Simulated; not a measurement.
# As2S: one candidate structure, part 2 of 4

Aim: relax As2S from this start, 2H molybdenite type (P6_3/mmc, No. 194), and see where it ends.

DFT r2SCAN, scalar-relativistic, plane waves, PAW. Earlier steps stand in the parts before.

**3. Rough relaxation on the coarse mesh**

The input, input.yaml:

```yaml
crystal:
  lattice:
    - [3.2777112138, 0.0, 0.0]
    - [-1.6388556069, 2.8385811775, 0.0]
    - [0.0, 0.0, 12.7489525325]
  atoms:
    - { symbol: As, position: [0.3333333333, 0.6666666667, 0.6275] }
    - { symbol: As, position: [0.6666666667, 0.3333333333, 0.1275] }
    - { symbol: As, position: [0.3333333333, 0.6666666667, 0.8725] }
    - { symbol: As, position: [0.6666666667, 0.3333333333, 0.3725] }
    - { symbol: S, position: [0.3333333333, 0.6666666667, 0.25] }
    - { symbol: S, position: [0.6666666667, 0.3333333333, 0.75] }
basis:
  ecutwfc: 500
kpoints:
  mp_grid: { grid: [6, 6, 2] }
hamiltonian:
  xc: r2scan
scf:
  occupations: { method: gaussian, width: 0.1 }
  lower_state_search: "off"
output:
  forces: true
  stress: true
  eigenvalues: true
relax:
  adjacent_minimum: "off"
  f_tol: 0.04
  max_steps: 70
  cell: { stress_tol: 0.4 }
```

Started as:

```bash
$ dft run input.yaml --threads 1 --pin off --max-ram 2560MiB --backend cpu --events-out ev --progress --plain --runs-dir out
```

Output:

```text
Warning: RAYON_NUM_THREADS=1 ignored (pool sized by the plan → 1); use --threads N
Engine: dft, x86_64-unknown-linux-gnu
Pseudopotentials: kind: paw
Pseudopotential: As, paw, valence charge 15, recommended cutoff 500 eV (meta_gga), As.paw
Pseudopotential: S, paw, valence charge 6, recommended cutoff 500 eV (meta_gga), S.paw
Functional definition: r2SCAN
  parameter k0 = 0.174
  parameter k1 = 0.065
  parameter a1 = 4.9479
  exchange = r2scan_x(k0 = k0, k1 = k1, a1 = a1)
  correlation = r2scan_c
Crystal: 6 atoms, lattice volume = 118.617 Å³
Basis set: ecut = 500 eV, 2933 PW (Γ), exchange–correlation on 96×96×384 points (64 copies of the dense FFT grid, shifted against one another)
Bands: 44, of which v1, the nominal top of the filled ones, is band 36 counted from 1 (35 counted from 0)
Symmetry: 24 space group operations
Space group: P63/mmc (ITA 194), of the structure as read, at distance tolerance 4.9e-5 Å
k-points: 14 of 72
Non-local potential: As, projectors of the file, l = 0: 2, l = 1: 2, l = 2: 3, l = 3: 1
Non-local potential: S, projectors of the file, l = 0: 2, l = 1: 2, l = 2: 2
PAW form: soft (Blöchl's): semilocal exchange-correlation on the pseudo side does not see the compensation charge
PAW frozen core: As, regenerated for the run's functional (the file was generated under x = pbe(κ = 0.804, μ = 0.2195149727645171), c = pbe(β = 0.06672455060314922))
PAW frozen core: S, regenerated for the run's functional (the file was generated under x = pbe(κ = 0.804, μ = 0.2195149727645171), c = pbe(β = 0.06672455060314922))
PAW one-centre angular grid: As, 590 points (default); XC on 160 Gauss nodes
PAW one-centre angular grid: S, 302 points (default); XC on 160 Gauss nodes
Initial density: superposition of atomic densities (neutral atoms: chi_scale 0, normalization atom), corrected by the library's trained network
Initial wavefunctions: pseudopotential atomic-orbital guess
Functional: x = r2scan, c = r2scan; τ floored in thin density (d = 2e-4 eV/Å³)
SCF iter   1: F=-21264.423710 eV  HF=-21264.588470 eV  |F-HF|=1.65e-1  |Δ(HF+E_count)|=         —  Δρ=8.27e-3  dr2=2.90e-1  dr2_τ=1.72e-2  ethr=1.77e-3  ⟨swp⟩=7.9  Hψ=2461  notcnv=0
preconditioner: auto → Kerker (q_TF=auto, 2.510 Å⁻¹)  [metal: Δε(μ)=0.097 eV  Ē_g=9.768 eV  σ=0.100 eV  W_gap=0.49  n_scr=40 (ndim 8)  ℏωp=19.3 eV  f_vac=0.005  D(μ)=2.92/eV (n_scr^D=8)]
SCF iter   2: F=-21264.578699 eV  HF=-21264.647380 eV  |F-HF|=6.87e-2  |Δ(HF+E_count)|=   5.89e-2  Δρ=4.63e-3  dr2=9.80e-2  dr2_τ=1.00e-3  ethr=4.03e-4  ⟨swp⟩=3.0  Hψ=1088  notcnv=0  defer=34
SCF iter   3: F=-21264.626079 eV  HF=-21264.642198 eV  |F-HF|=1.61e-2  |Δ(HF+E_count)|=   5.18e-3  Δρ=2.04e-3  dr2=2.38e-2  dr2_τ=7.99e-5  ethr=1.36e-4  ⟨swp⟩=2.0  Hψ=703  notcnv=0  defer=34
SCF iter   4: F=-21264.638366 eV  HF=-21264.639598 eV  |F-HF|=1.23e-3  |Δ(HF+E_count)|=   2.60e-3  Δρ=9.33e-4  dr2=2.98e-3  dr2_τ=3.57e-5  ethr=3.31e-5  ⟨swp⟩=2.0  Hψ=750  notcnv=0  defer=34
SCF iter   5: F=-21264.639380 eV  HF=-21264.639378 eV  |F-HF|=1.45e-6  |Δ(HF+E_count)|=   2.19e-4  Δρ=3.95e-4  dr2=2.99e-4  dr2_τ=3.32e-6  ethr=4.14e-6  ⟨swp⟩=2.0  Hψ=762  notcnv=0  defer=34
SCF iter   6: F=-21264.639443 eV  HF=-21264.639444 eV  |F-HF|=1.20e-6  |Δ(HF+E_count)|=   6.59e-5  Δρ=9.85e-5  dr2=1.80e-5  dr2_τ=3.05e-7  ethr=4.16e-7  ⟨swp⟩=2.0  Hψ=818  notcnv=0  defer=34
SCF iter   7: F=-21264.639446 eV  HF=-21264.639446 eV  |F-HF|=2.64e-7  |Δ(HF+E_count)|=   1.50e-6  Δρ=1.93e-5  dr2=4.99e-7  dr2_τ=1.95e-8  ethr=2.50e-8  ⟨swp⟩=2.0  Hψ=769  notcnv=0  defer=34
SCF iter   8: F=-21264.639446 eV  HF=-21264.639446 eV  |F-HF|=2.59e-8  |Δ(HF+E_count)|=   3.47e-7  Δρ=5.42e-6  dr2=3.37e-8  dr2_τ=4.17e-10  ethr=1.39e-10  ⟨swp⟩=9.6  Hψ=2480  notcnv=0
SCF 1 converged in 8 iterations: F = -21264.639446 eV  dr2 = 3.37e-8
relax step   1: F+E_penalty+E_count = -21264.63944615 eV  Δ(F+E_penalty+E_count) = +0.000e0 eV  max|allowed force component| = 3.182e0 eV/Å  Δτ_max = 0.0000 Å  P = +9.637 GPa  Ω = 118.617 Å³  (8 SCF iters, dr2 threshold 1.00e-7 eV, accepted)
Crystal: 6 atoms, lattice volume = 115.871 Å³
Initial density: handed on by an earlier stage of this run
Initial wavefunctions: those handed on with the density
iter 1 solved again at ethr=7.22e-4 eV; its pass at ethr=3.10e-3 eV (dr2=5.20e-1 eV) is discarded
SCF iter   1: F=-21265.835100 eV  HF=-21266.071432 eV  |F-HF|=2.36e-1  |Δ(HF+E_count)|=         —  Δρ=1.46e-2  dr2=5.41e-1  dr2_τ=2.49e-1  ethr=7.22e-4  ⟨swp⟩=1.0  Hψ=3063  notcnv=0
preconditioner: auto → Kerker (q_TF=auto, 2.520 Å⁻¹)  [metal: Δε(μ)=0.095 eV  Ē_g=9.400 eV  σ=0.100 eV  W_gap=0.43  n_scr=40 (ndim 8)  ℏωp=19.5 eV  f_vac=0.000  D(μ)=4.38/eV (n_scr^D=40)]
SCF iter   2: F=-21266.200396 eV  HF=-21266.262629 eV  |F-HF|=6.22e-2  |Δ(HF+E_count)|=   1.91e-1  Δρ=6.35e-3  dr2=1.03e-1  dr2_τ=3.51e-3  ethr=7.22e-4  ⟨swp⟩=2.4  Hψ=1004  notcnv=0
SCF iter   3: F=-21266.238574 eV  HF=-21266.261161 eV  |F-HF|=2.26e-2  |Δ(HF+E_count)|=   1.47e-3  Δρ=3.15e-3  dr2=3.57e-2  dr2_τ=3.25e-4  ethr=1.44e-4  ⟨swp⟩=1.0  Hψ=712  notcnv=0
SCF iter   4: F=-21266.256379 eV  HF=-21266.258449 eV  |F-HF|=2.07e-3  |Δ(HF+E_count)|=   2.71e-3  Δρ=1.01e-3  dr2=3.38e-3  dr2_τ=3.34e-5  ethr=4.96e-5  ⟨swp⟩=2.4  Hψ=801  notcnv=0
SCF iter   5: F=-21266.257944 eV  HF=-21266.258038 eV  |F-HF|=9.39e-5  |Δ(HF+E_count)|=   4.11e-4  Δρ=6.71e-4  dr2=6.61e-4  dr2_τ=9.58e-6  ethr=4.70e-6  ⟨swp⟩=2.0  Hψ=1143  notcnv=0
SCF iter   6: F=-21266.258124 eV  HF=-21266.258142 eV  |F-HF|=1.73e-5  |Δ(HF+E_count)|=   1.04e-4  Δρ=1.55e-4  dr2=5.87e-5  dr2_τ=5.50e-7  ethr=9.17e-7  ⟨swp⟩=2.0  Hψ=841  notcnv=0
SCF iter   7: F=-21266.258145 eV  HF=-21266.258145 eV  |F-HF|=9.18e-8  |Δ(HF+E_count)|=   3.14e-6  Δρ=4.94e-5  dr2=3.88e-6  dr2_τ=8.80e-8  ethr=8.16e-8  ⟨swp⟩=2.0  Hψ=743  notcnv=0
SCF iter   8: F=-21266.258146 eV  HF=-21266.258146 eV  |F-HF|=8.40e-8  |Δ(HF+E_count)|=   1.11e-6  Δρ=9.97e-6  dr2=1.15e-7  dr2_τ=1.80e-9  ethr=8.33e-10  ⟨swp⟩=6.9  Hψ=2416  notcnv=0
SCF 2 converged in 8 iterations: F = -21266.258146 eV  dr2 = 1.15e-7
relax step   2: F+E_penalty+E_count = -21266.25814590 eV  Δ(F+E_penalty+E_count) = -1.619e0 eV  max|allowed force component| = 3.152e-1 eV/Å  Δτ_max = 0.1944 Å  P = +0.703 GPa  Ω = 115.871 Å³  energy of the carried Pulay correction = +4.348e-4 eV  (8 SCF iters, dr2 threshold 6.00e-7 eV, accepted)
Crystal: 6 atoms, lattice volume = 112.496 Å³
Basis set: ecut = 500 eV, 2825 PW (Γ), exchange–correlation on 96×96×384 points (64 copies of the dense FFT grid, shifted against one another)
iter 1 solved again at ethr=9.79e-6 eV; its pass at ethr=3.10e-3 eV (dr2=7.05e-3 eV) is discarded
SCF iter   1: F=-21266.295375 eV  HF=-21266.268699 eV  |F-HF|=2.67e-2  |Δ(HF+E_count)|=         —  Δρ=2.67e-3  dr2=6.96e-3  dr2_τ=3.06e-2  ethr=9.79e-6  ⟨swp⟩=2.0  Hψ=2997  notcnv=0
preconditioner: auto → Resta (q_TF=auto, 2.533 Å⁻¹)  ε∞=5.5  [insulator: Δε(μ)=0.152 eV  Ē_g=9.365 eV  σ=0.100 eV  W_gap=0.68  n_scr=40 (ndim 8)  ℏωp=19.8 eV  f_vac=0.000  D(μ)=2.21/eV (n_scr^D=6)  ε∞_Penn≈5.5]
SCF iter   2: F=-21266.302290 eV  HF=-21266.303473 eV  |F-HF|=1.18e-3  |Δ(HF+E_count)|=   3.48e-2  Δρ=1.31e-3  dr2=2.35e-3  dr2_τ=8.89e-5  ethr=9.67e-6  ⟨swp⟩=3.0  Hψ=1448  notcnv=0
SCF iter   3: F=-21266.303382 eV  HF=-21266.303378 eV  |F-HF|=3.48e-6  |Δ(HF+E_count)|=   9.49e-5  Δρ=6.54e-4  dr2=3.79e-4  dr2_τ=1.08e-5  ethr=3.26e-6  ⟨swp⟩=2.0  Hψ=743  notcnv=0
SCF iter   4: F=-21266.303458 eV  HF=-21266.303449 eV  |F-HF|=8.84e-6  |Δ(HF+E_count)|=   7.10e-5  Δρ=1.62e-4  dr2=4.27e-5  dr2_τ=1.08e-6  ethr=5.26e-7  ⟨swp⟩=2.0  Hψ=792  notcnv=0
SCF iter   5: F=-21266.303475 eV  HF=-21266.303473 eV  |F-HF|=1.80e-6  |Δ(HF+E_count)|=   2.42e-5  Δρ=6.86e-5  dr2=6.21e-6  dr2_τ=1.33e-7  ethr=5.93e-8  ⟨swp⟩=2.0  Hψ=798  notcnv=0
SCF iter   6: F=-21266.303478 eV  HF=-21266.303477 eV  |F-HF|=6.35e-7  |Δ(HF+E_count)|=   3.59e-6  Δρ=3.44e-5  dr2=1.26e-6  dr2_τ=4.57e-8  ethr=8.63e-9  ⟨swp⟩=2.0  Hψ=1109  notcnv=0
SCF iter   7: F=-21266.303478 eV  HF=-21266.303478 eV  |F-HF|=8.39e-8  |Δ(HF+E_count)|=   1.03e-6  Δρ=1.34e-5  dr2=2.53e-7  dr2_τ=6.28e-9  ethr=8.33e-10  ⟨swp⟩=5.0  Hψ=2199  notcnv=0
SCF 3 converged in 7 iterations: F = -21266.303478 eV  dr2 = 2.53e-7
relax step   3: F+E_penalty+E_count = -21266.30347800 eV  Δ(F+E_penalty+E_count) = -4.533e-2 eV  max|allowed force component| = 1.961e-1 eV/Å  Δτ_max = 0.0641 Å  P = +1.040 GPa  Ω = 112.496 Å³  energy of the carried Pulay correction = +9.836e-4 eV  (7 SCF iters, dr2 threshold 6.00e-7 eV, accepted)
Crystal: 6 atoms, lattice volume = 111.506 Å³
Basis set: ecut = 500 eV, 2835 PW (Γ), exchange–correlation on 96×96×384 points (64 copies of the dense FFT grid, shifted against one another)
iter 1 solved again at ethr=7.24e-6 eV; its pass at ethr=3.10e-3 eV (dr2=5.21e-3 eV) is discarded
SCF iter   1: F=-21266.307823 eV  HF=-21266.288577 eV  |F-HF|=1.92e-2  |Δ(HF+E_count)|=         —  Δρ=2.16e-3  dr2=5.70e-3  dr2_τ=1.64e-2  ethr=7.24e-6  ⟨swp⟩=1.6  Hψ=2948  notcnv=0
preconditioner: auto → Resta (q_TF=auto, 2.536 Å⁻¹)  ε∞=5.6  [insulator: Δε(μ)=0.218 eV  Ē_g=9.321 eV  σ=0.100 eV  W_gap=0.78  n_scr=40 (ndim 8)  ℏωp=19.9 eV  f_vac=0.000  D(μ)=2.05/eV (n_scr^D=6)  ε∞_Penn≈5.6]
SCF iter   2: F=-21266.312341 eV  HF=-21266.312513 eV  |F-HF|=1.72e-4  |Δ(HF+E_count)|=   2.39e-2  Δρ=1.03e-3  dr2=9.92e-4  dr2_τ=8.17e-5  ethr=7.24e-6  ⟨swp⟩=2.0  Hψ=1002  notcnv=0
SCF iter   3: F=-21266.312574 eV  HF=-21266.312515 eV  |F-HF|=5.84e-5  |Δ(HF+E_count)|=   2.51e-6  Δρ=5.70e-4  dr2=2.84e-4  dr2_τ=4.41e-6  ethr=1.38e-6  ⟨swp⟩=1.9  Hψ=724  notcnv=0
SCF iter   4: F=-21266.312616 eV  HF=-21266.312606 eV  |F-HF|=9.99e-6  |Δ(HF+E_count)|=   9.03e-5  Δρ=1.12e-4  dr2=1.75e-5  dr2_τ=5.40e-7  ethr=3.95e-7  ⟨swp⟩=2.0  Hψ=816  notcnv=0
SCF iter   5: F=-21266.312623 eV  HF=-21266.312620 eV  |F-HF|=3.17e-6  |Δ(HF+E_count)|=   1.45e-5  Δρ=6.44e-5  dr2=4.50e-6  dr2_τ=8.87e-8  ethr=2.42e-8  ⟨swp⟩=2.0  Hψ=1109  notcnv=0
SCF iter   6: F=-21266.312626 eV  HF=-21266.312625 eV  |F-HF|=5.97e-7  |Δ(HF+E_count)|=   4.91e-6  Δρ=2.44e-5  dr2=4.32e-7  dr2_τ=1.12e-8  ethr=8.33e-10  ⟨swp⟩=3.6  Hψ=2450  notcnv=0
SCF 4 converged in 6 iterations: F = -21266.312626 eV  dr2 = 4.32e-7
relax step   4: F+E_penalty+E_count = -21266.31262577 eV  Δ(F+E_penalty+E_count) = -9.148e-3 eV  max|allowed force component| = 2.807e-2 eV/Å  Δτ_max = 0.0484 Å  P = +0.744 GPa  Ω = 111.506 Å³  energy of the carried Pulay correction = +1.148e-3 eV  (6 SCF iters, dr2 threshold 6.00e-7 eV, accepted)
Crystal: 6 atoms, lattice volume = 113.043 Å³
Basis set: ecut = 500 eV, 2837 PW (Γ), exchange–correlation on 96×96×384 points (64 copies of the dense FFT grid, shifted against one another)
iter 1 solved again at ethr=1.02e-6 eV; its pass at ethr=3.10e-3 eV (dr2=7.35e-4 eV) is discarded
SCF iter   1: F=-21266.313377 eV  HF=-21266.309167 eV  |F-HF|=4.21e-3  |Δ(HF+E_count)|=         —  Δρ=3.46e-4  dr2=7.50e-4  dr2_τ=7.97e-4  ethr=1.02e-6  ⟨swp⟩=2.2  Hψ=2826  notcnv=0
preconditioner: auto → Resta (q_TF=auto, 2.531 Å⁻¹)  ε∞=5.6  [insulator: Δε(μ)=0.217 eV  Ē_g=9.218 eV  σ=0.100 eV  W_gap=0.81  n_scr=40 (ndim 8)  ℏωp=19.8 eV  f_vac=0.000  D(μ)=2.16/eV (n_scr^D=6)  ε∞_Penn≈5.6]
SCF iter   2: F=-21266.314170 eV  HF=-21266.314179 eV  |F-HF|=8.30e-6  |Δ(HF+E_count)|=   5.01e-3  Δρ=2.38e-4  dr2=9.17e-5  dr2_τ=5.40e-6  ethr=1.02e-6  ⟨swp⟩=2.0  Hψ=893  notcnv=0
SCF iter   3: F=-21266.314183 eV  HF=-21266.314184 eV  |F-HF|=1.22e-6  |Δ(HF+E_count)|=   5.53e-6  Δρ=1.30e-4  dr2=2.74e-5  dr2_τ=4.53e-7  ethr=1.27e-7  ⟨swp⟩=2.1  Hψ=787  notcnv=0
SCF iter   4: F=-21266.314189 eV  HF=-21266.314189 eV  |F-HF|=6.82e-8  |Δ(HF+E_count)|=   4.71e-6  Δρ=2.05e-5  dr2=4.60e-7  dr2_τ=2.22e-8  ethr=8.33e-10  ⟨swp⟩=4.0  Hψ=2643  notcnv=0
SCF 5 converged in 4 iterations: F = -21266.314189 eV  dr2 = 4.60e-7
relax step   5: F+E_penalty+E_count = -21266.31418872 eV  Δ(F+E_penalty+E_count) = -1.563e-3 eV  max|allowed force component| = 4.570e-3 eV/Å  Δτ_max = 0.0031 Å  P = -0.322 GPa  Ω = 113.043 Å³  energy of the carried Pulay correction = +8.935e-4 eV  (4 SCF iters, dr2 threshold 6.00e-7 eV, accepted)
Initial wavefunctions: pseudopotential atomic-orbital guess (no wavefunctions were taken with the density)
iter 1 solved again at ethr=2.06e-8 eV; its pass at ethr=3.10e-3 eV (dr2=1.48e-5 eV) is discarded
SCF iter   1: F=-21266.313402 eV  HF=-21266.313401 eV  |F-HF|=1.17e-6  |Δ(HF+E_count)|=         —  Δρ=3.52e-5  dr2=5.40e-7  dr2_τ=4.36e-7  ethr=2.06e-8  ⟨swp⟩=3.4  Hψ=3925  notcnv=0
preconditioner: auto → Resta (q_TF=auto, 2.531 Å⁻¹)  ε∞=5.6  [insulator: Δε(μ)=0.216 eV  Ē_g=9.225 eV  σ=0.100 eV  W_gap=0.80  n_scr=40 (ndim 8)  ℏωp=19.8 eV  f_vac=0.000  D(μ)=2.15/eV (n_scr^D=6)  ε∞_Penn≈5.6]
SCF iter   2: F=-21266.313403 eV  HF=-21266.313403 eV  |F-HF|=3.77e-7  |Δ(HF+E_count)|=   2.24e-6  Δρ=2.07e-5  dr2=2.39e-7  dr2_τ=5.47e-8  ethr=7.50e-10  ⟨swp⟩=2.0  Hψ=1115  notcnv=0
SCF iter   3: F=-21266.313403 eV  HF=-21266.313403 eV  |F-HF|=7.15e-8  |Δ(HF+E_count)|=   3.48e-7  Δρ=9.42e-6  dr2=6.65e-8  dr2_τ=6.68e-9  ethr=3.32e-10  ⟨swp⟩=2.0  Hψ=769  notcnv=0
SCF iter   4: F=-21266.313403 eV  HF=-21266.313403 eV  |F-HF|=3.78e-10  |Δ(HF+E_count)|=   8.10e-8  Δρ=1.40e-6  dr2=2.91e-9  dr2_τ=2.73e-10  ethr=5.33e-12  ⟨swp⟩=3.2  Hψ=2187  notcnv=0
SCF 6 converged in 4 iterations: F = -21266.313403 eV  dr2 = 2.91e-9
relax step   6: F+E_penalty+E_count = -21266.31340346 eV  Δ(F+E_penalty+E_count) = +7.853e-4 eV  max|allowed force component| = 4.577e-3 eV/Å  Δτ_max = 0.0000 Å  P = -0.326 GPa  Ω = 113.043 Å³  stress off target by 3.54e-1 GPa  SCF on the basis re-selected at this cell (its energy is not comparable with the rows above)  (4 SCF iters)
basis re-selected at this cell: Δ(F+E_penalty+E_count) = +7.853e-4 eV, ΔP = -0.004 GPa vs the last step (what re-selecting the basis moved, of the pressure what is left beyond the Pulay correction that the steps carried, after the strain that the cell walked since its last selection, with what the two solves' SCF thresholds leave and, on support functions, any second-order correction that the steps lacked; it is no measure of the basis error at this ecutwfc). This SCF's stress stands 3.54e-1 GPa from its target on what of the cell is left free (relax.cell.stress_tol is 4.00e-1 GPa) and its largest allowed force component is 4.58e-3 eV/Å (relax.f_tol is 4.00e-2 eV/Å): within both
SCF converged after 4 iterations
Free energy (F): -21266.313403 eV
Harris-Foulkes:  -21266.313403 eV  (|F-HF|=3.78e-10)
Internal energy: -21266.302657 eV  (E = F + TS)
E sigma→0 (E₀):  -21266.308030 eV
Entropy (-TS):   -0.010747 eV (-1.791 meV/atom)
Fermi energy:    10.699388 eV
--- Per-component energies (eV) ---
  E_band       = -927.515419
  E_kinetic    = 617.442656
  E_local      = -6646.410771  (includes V_loc(G=0)·N_el)
  E_nonlocal   = -2624.226016
  E_hartree    = 3672.224671
  E_xc         = -477.103873
  E_vxc        = -524.119958  (∫ρ·V_xc dr)
  E_paw        = -8604.852364  (= ΣΔE_a)
  E_vpaw       = 877.971751  (= ΣTr[D̂ρ^β])
  E_aug_tail   = -0.000024  (compensation charges beyond the density's cutoff)
  E_vtau       = 27.376858  (kinetic-family band-sum trace: ∫τ·v_τ [+ j·A + Jᵃ·Aᵃ] dr)
  E_ewald      = -7197.327771
  E_core_change = -6.049165  (= ΣΔE_core)
  E_smearing   = -0.010747  (= −TS)
  E_closure    = -0.000000  (closes the sum)
  Σ components = -21266.313403   (vs F -21266.313403, Δ=0.00e0)
--- Forces (eV/Å), atoms counted from 1 ---
  atom   1  As     0.00000000     0.00000000     0.00457671
  atom   2  As     0.00000000     0.00000000     0.00457671
  atom   3  As    -0.00000000     0.00000000    -0.00457671
  atom   4  As    -0.00000000     0.00000000    -0.00457671
  atom   5  S      0.00000000    -0.00000000    -0.00000000
  atom   6  S      0.00000000     0.00000000     0.00000000
  max |Σ_I F_I| component: 3.70e-17 eV/Å
--- Stress (GPa, compression-positive) ---
       -0.354491      -0.000000       0.000000
        0.000000      -0.354491      -0.000000
        0.000000      -0.000000      -0.267670
  P = ⅓ Tr σ = -0.3256 GPa (-3.256 kbar)
--- Band table (eV; the first three rows and the last of 14) ---
  k-point 0: bands = ["-26.3777", "-26.3761", "-26.3757", "-26.3741", "-26.3638", "-26.3638", "-26.3632", "-26.3632", "-26.3587", "-26.3587", "-26.3582", "-26.3582", "-26.3497", "-26.3497", "-26.3496", "-26.3496", "-26.3490", "-26.3490", "-26.3489", "-26.3489", "-6.3311", "-6.1606", "-3.4412", "-2.2219", "-0.9185", "1.4013", "4.5966", "8.0093", "9.5499", "9.5499", "9.5882", "9.5882", "9.5983", "13.5980", "13.6342", "13.6342", "13.9896", "13.9896", "14.1028", "14.2637", "14.2637", "14.4198", "14.4198", "16.5272"]
  k-point 1: bands = ["-26.3772", "-26.3772", "-26.3746", "-26.3746", "-26.3635", "-26.3635", "-26.3635", "-26.3635", "-26.3585", "-26.3585", "-26.3585", "-26.3585", "-26.3496", "-26.3496", "-26.3496", "-26.3496", "-26.3489", "-26.3489", "-26.3489", "-26.3489", "-6.2516", "-6.2516", "-2.9817", "-2.9817", "0.2561", "0.2561", "6.0720", "6.0720", "9.5689", "9.5689", "9.5689", "9.5689", "11.5859", "11.5859", "13.7813", "13.7813", "13.7813", "13.7813", "14.3711", "14.3711", "14.3711", "14.3711", "15.5465", "15.5465"]
  k-point 2: bands = ["-26.3757", "-26.3745", "-26.3737", "-26.3725", "-26.3652", "-26.3646", "-26.3645", "-26.3641", "-26.3605", "-26.3597", "-26.3584", "-26.3578", "-26.3497", "-26.3496", "-26.3493", "-26.3491", "-26.3454", "-26.3453", "-26.3449", "-26.3448", "-5.8799", "-5.7190", "-2.9477", "-1.7478", "-0.5735", "1.5132", "5.0496", "6.8678", "7.5331", "7.7882", "8.9111", "8.9791", "10.8502", "10.8982", "11.3686", "11.9086", "12.6992", "12.7828", "13.6120", "13.8583", "14.4537", "14.7984", "14.8188", "15.4492"]
  k-point 13: bands = ["-26.3709", "-26.3709", "-26.3704", "-26.3704", "-26.3701", "-26.3701", "-26.3620", "-26.3620", "-26.3614", "-26.3614", "-26.3604", "-26.3604", "-26.3409", "-26.3409", "-26.3403", "-26.3403", "-26.3403", "-26.3403", "-26.3393", "-26.3393", "-2.9781", "-2.9781", "-0.2387", "-0.2387", "0.7712", "0.7712", "4.3567", "4.3567", "4.4199", "4.4199", "6.1214", "6.1214", "7.1825", "7.1825", "8.1939", "8.1939", "10.3604", "10.3604", "11.6000", "11.6000", "12.1753", "12.1753", "15.5864", "15.5864"]
--- Relaxed structure (5 steps of the walk, 5 accepted, 1 SCFs on fresh bases) ---
  F+E_penalty+E_count = -21266.31340346 eV   max|allowed force component| = 4.577e-3 eV/Å   (the final SCF, on the basis selected at the relaxed cell)
  cell:  # Å, volume = 113.0428 Å³
    - [3.211884431516086, 2.3982572993212163e-33, 3.4260818561731674e-34]
    - [-1.605942215758043, 2.781573511712671, 1.254032994804322e-34]
    - [1.3326053488878338e-33, 1.3326053488878333e-33, 12.65297355308469]
  atoms:
    - { symbol: As, position: [0.3333333333333333, 0.6666666666666666, 0.6036676179876257] }
    - { symbol: As, position: [0.6666666666666666, 0.3333333333333333, 0.1036676179876257] }
    - { symbol: As, position: [0.3333333333333333, 0.6666666666666666, 0.8963323820123745] }
    - { symbol: As, position: [0.6666666666666666, 0.3333333333333333, 0.3963323820123744] }
    - { symbol: S, position: [0.3333333333333333, 0.6666666666666666, 0.25] }
    - { symbol: S, position: [0.6666666666666666, 0.3333333333333333, 0.75] }
```

Run time: 1.8 min. Hardware: 1 thread of Intel Xeon Platinum 8259CL at 2.50GHz (Skylake/Cascade Lake), shared host; peak memory 0.7 GiB.

Relaxation path:

| step | energy from step 1 (eV/cell) | largest force component (eV/Å) | pressure (GPa) | volume (Å³) |
| --- | --- | --- | --- | --- |
| 1 | 0.0000 | 3.1819 | 9.64 | 118.62 |
| 2 | -1.6187 | 0.3152 | 0.70 | 115.87 |
| 3 | -1.6640 | 0.1961 | 1.04 | 112.50 |
| 4 | -1.6732 | 0.0281 | 0.74 | 111.51 |
| 5 | -1.6747 | 0.0046 | -0.32 | 113.04 |
| 6 | -1.6740 | 0.0046 | -0.33 | 113.04 |

Step 1 is the start. Step 6 repeats the geometry before it on a plane-wave basis chosen anew for that cell, so its energy need not be comparable with the rows above.

|  | before | after | change |
| --- | --- | --- | --- |
| a (Å) | 3.278 | 3.212 | -2.0 % |
| b (Å) | 3.278 | 3.212 | -2.0 % |
| c (Å) | 12.749 | 12.653 | -0.8 % |
| volume (Å³/atom) | 19.77 | 18.84 | -4.7 % |
| shortest distance (Å) | 2.454 | 2.620 | +6.8 % |
| space group (0.01 Å) | P6_3/mmc | P6_3/mmc | same |

Forces and stress were held to the start's 24 operations: a distortion of lower symmetry was not tested.

(Continued in part 3 of 4.)
